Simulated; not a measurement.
# BClH3NO: rigid torsion scan in Python

Wanted for BClH3NO: a rigid torsion scan. SMILES: NB(O)Cl.

All numbers are computed with an electronic-structure code, driven from Python. Level of theory: CAM-B3LYP/cc-pVDZ.

### 1 Starting point

Bond lengths: N1–B2 1.391 Å, B2–O3 1.346 Å, B2–Cl4 1.764 Å, N1–H5 1.003 Å, N1–H6 1.004 Å, O3–H7 0.957 Å. Angles: N1–B2–O3 120.7°, N1–B2–Cl4 118.3°, O3–B2–Cl4 121.0°, B2–N1–H5 123.8°, B2–N1–H6 121.8°, H5–N1–H6 114.3°, B2–O3–H7 116.6°.

The script holds or builds the structure itself.

### 2 The code

Contents of torsion_bclh3no.py:

```python
"""Energy of BClH3NO as one group turns about a bond."""

import dft as az
from ase import Atoms

BASIS = "cc-pVDZ"
XC = "cam_b3lyp"
FORCE_TOL = 0.02


def main() -> None:
    atoms = Atoms(["N", "B", "O", "Cl", "H", "H", "H"], positions=[
        [-0.51965, 0.96496, -0.01903],
        [0.05995, -0.29755, -0.08886],
        [1.08517, -0.62876, 0.7178],
        [-0.58428, -1.44916, -1.25991],
        [-1.28386, 1.2616, -0.59742],
        [-0.19563, 1.66144, 0.62757],
        [1.4383, -1.51254, 0.61984],
    ])

    # relax first, so that the scan starts from a minimum
    first = (
        az.Crystal.molecule_from_ase(atoms).calculation()
        .basis(gaussian=BASIS)
        .functional(XC)
        .relax(force_tolerance=FORCE_TOL, max_steps=80)
    )
    atoms.positions = first.run().report["positions_ang"]

    start = atoms.get_dihedral(2, 1, 0, 4)
    energies = {}
    for turn in range(0, 360, 40):
        turned = atoms.copy()
        turned.set_dihedral(2, 1, 0, 4, start + turn, indices=[0, 4, 5])
        base = (
            az.Crystal.molecule_from_ase(turned).calculation()
            .basis(gaussian=BASIS)
            .functional(XC)
        )
        energies[round((start + turn) % 360)] = base.run().report["free_energy_ev"]
    floor = min(energies.values())
    print("dihedral O2-B1-N0-H4 (deg)   E - E(min) (kcal/mol)")
    for angle, e in sorted(energies.items()):
        print(f"{angle:8d} {23.060548 * (e - floor):14.3f}  " + "#" * int(30 * (e - floor) / max(max(energies.values()) - floor, 1e-9)))


if __name__ == "__main__":
    main()
```

### 3 The input behind the calls

The engine receives this input (first run):

```yaml
crystal:
  periodic: [false, false, false]
  atoms:
    - { symbol: "N", position_ang: [-0.51965, 0.96496, -0.01903] }
    - { symbol: B, position_ang: [0.05995, -0.29755, -0.08886] }
    - { symbol: O, position_ang: [1.08517, -0.62876, 0.7178] }
    - { symbol: Cl, position_ang: [-0.58428, -1.44916, -1.25991] }
    - { symbol: H, position_ang: [-1.28386, 1.2616, -0.59742] }
    - { symbol: H, position_ang: [-0.19563, 1.66144, 0.62757] }
    - { symbol: H, position_ang: [1.4383, -1.51254, 0.61984] }
basis:
  gaussian:
    orbitals: cc-pVDZ
hamiltonian:
  xc: cam_b3lyp
relax:
  f_tol: 0.02
  max_steps: 80
```

### 4 Launch

On the command line:

```
> python torsion_bclh3no.py
```

What it wrote:

```text
dihedral O2-B1-N0-H4 (deg)   E - E(min) (kcal/mol)
      20          2.117  ###
      60         14.622  ######################
     100         19.692  #############################
     140          7.638  ###########
     180          0.000
     220          7.641  ###########
     260         19.694  ##############################
     300         14.619  ######################
     340          2.114  ###
```

Wall time 42 s (1 thread of Arm Neoverse V1, shared host); peak memory 0.23 GiB.

### 5 The relaxation of run 0, step by step

The steps of the relaxation:

| step | E - E(step 1) (eV) | largest force component (eV/Å) |
| --- | --- | --- |
| 1 | 0.0000 | 0.6455 |
| 2 | -0.0226 | 0.3084 |
| 3 | -0.0315 | 0.0620 |
| 4 | -0.0314 | 0.1202 |
| 5 | -0.0325 | 0.0216 |
| 6 | -0.0327 | 0.0132 |

Step 1 is the start. Step 4 was tried and not accepted.

Before: Bond lengths: N1–B2 1.391 Å, B2–O3 1.346 Å, B2–Cl4 1.764 Å, N1–H5 1.003 Å, N1–H6 1.004 Å, O3–H7 0.957 Å. Angles: N1–B2–O3 120.7°, N1–B2–Cl4 118.3°, O3–B2–Cl4 121.0°, B2–N1–H5 123.8°, B2–N1–H6 121.8°, H5–N1–H6 114.3°, B2–O3–H7 116.6°.

After: Bond lengths: N1–B2 1.393 Å, B2–O3 1.360 Å, B2–Cl4 1.803 Å, N1–H5 1.009 Å, N1–H6 1.011 Å, O3–H7 0.964 Å. Angles: N1–B2–O3 121.1°, N1–B2–Cl4 119.1°, O3–B2–Cl4 119.8°, B2–N1–H5 123.0°, B2–N1–H6 121.5°, H5–N1–H6 115.5°, B2–O3–H7 112.6°.

Run 0 is this relaxation; the runs after it count from 1.

### 6 The engine's runs

The 9 runs, in the order started:

```csv
run,turn (°),energy from run 1 (eV),SCF cycles,CPU time (s)
1,0,0.0000,17,2.1
2,40,0.3314,17,2.1
3,80,0.8540,18,2.2
4,120,0.6339,18,2.1
5,160,0.0917,17,2.1
6,200,0.0918,17,2.1
7,240,0.6341,18,2.1
8,280,0.8539,18,2.2
9,320,0.3312,17,2.1
```

### 7 What came out

| quantity | value |
| --- | --- |
| runs compared | 9 |
| range of energy | 0.854 eV |
| lowest point, turn (°) | 0 |

In words: The lowest point lies at a turn of 0°, the highest 0.854 eV (82.4 kJ/mol) above it at 80°. The grid can miss the true lowest and highest points, and the rest of the molecule is held rigid. Run 0: After 4 moves the largest shift is 0.045 Å, of atom 7 (H). The scan is rigid and the energies are electronic, in a modest basis. With rigid groups the curve can differ much from the relaxed path, the start wasn't checked as a minimum of this torsion, and equivalent turns needn't return to the same energy.
